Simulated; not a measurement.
# SnS: the cost of one run

Method: DFT, PBE, plane-wave PAW, default files, scalar-relativistic, as far as a step names no other.

## Step 1: The structure to begin with

The structure is cubic, space group Fm-3m (No. 225). Conventional cell: a = 5.800 Å, b = 5.800 Å, c = 5.800 Å, α = 90.00°, β = 90.00°, γ = 90.00°. Sn (site symmetry m-3m) is surrounded by 6 S at 2.90 Å. S (site symmetry m-3m) is surrounded by 6 Sn at 2.90 Å.

Structure file:

```
Sn S
1.0
     0.00000    2.90000    2.90000
     2.90000    0.00000    2.90000
     2.90000    2.90000    0.00000
Sn S
1 1
Cartesian
  2.9000 2.9000 2.9000
  0.0000 0.0000 0.0000
```

The earlier run gave: gap on the mesh 0.42 eV, largest force 0.000 eV/Å, pressure 1.5 GPa.

Like atoms gathered into sites:

| site | atoms | first shell | V_zz (10²¹ V/m²) | η | C_Q (MHz) |
| --- | --- | --- | --- | --- | --- |
| Sn | 1 | 6 S at 2.90 Å | 0.00 | – | – |
| S | 2 | 6 Sn at 2.90 Å | 0.00 | – | 0 (³³S) |

V_zz is the principal component of the electric field gradient with the largest magnitude, η = (V_xx − V_yy)/V_zz and C_Q = eQV_zz/h. Nuclear quadrupole moments: year-2017 set (Pyykkö). A dash under C_Q marks elements without a common quadrupolar isotope.

## Step 2: Functional PBEsol at the relaxed positions

input.yaml

```yaml
crystal:
  lattice:
    - [0.0, 2.9, 2.9]
    - [2.9, 0.0, 2.9]
    - [2.9, 2.9, 0.0]
  atoms:
    - { symbol: Sn, position: [0.5, 0.5, 0.5] }
    - { symbol: S, position: [0.0, 0.0, 0.0] }
kpoints:
  mp_grid: { grid: [13, 13, 13] }
scf:
  occupations: { method: fermi_dirac, width: 0.02 }
hamiltonian:
  xc: pbesol
  pseudopotentials: { kind: paw }
output:
  forces: true
  stress: true
  populations: true
  efg:
    quadrupole_moments_barn: { Sn: -0.132, S: -0.0694 }
    contact_densities: true
```

The run is started by

```
dft run input.yaml --threads 1 --pin off --max-ram 3072MiB --backend cpu --events-out ev --progress --plain --runs-dir out
```

What time and memory should one allow on 1 thread of Intel Xeon Platinum 8488C (Sapphire Rapids), shared host?

About 4.7 s, with a peak of 0.46 GiB.
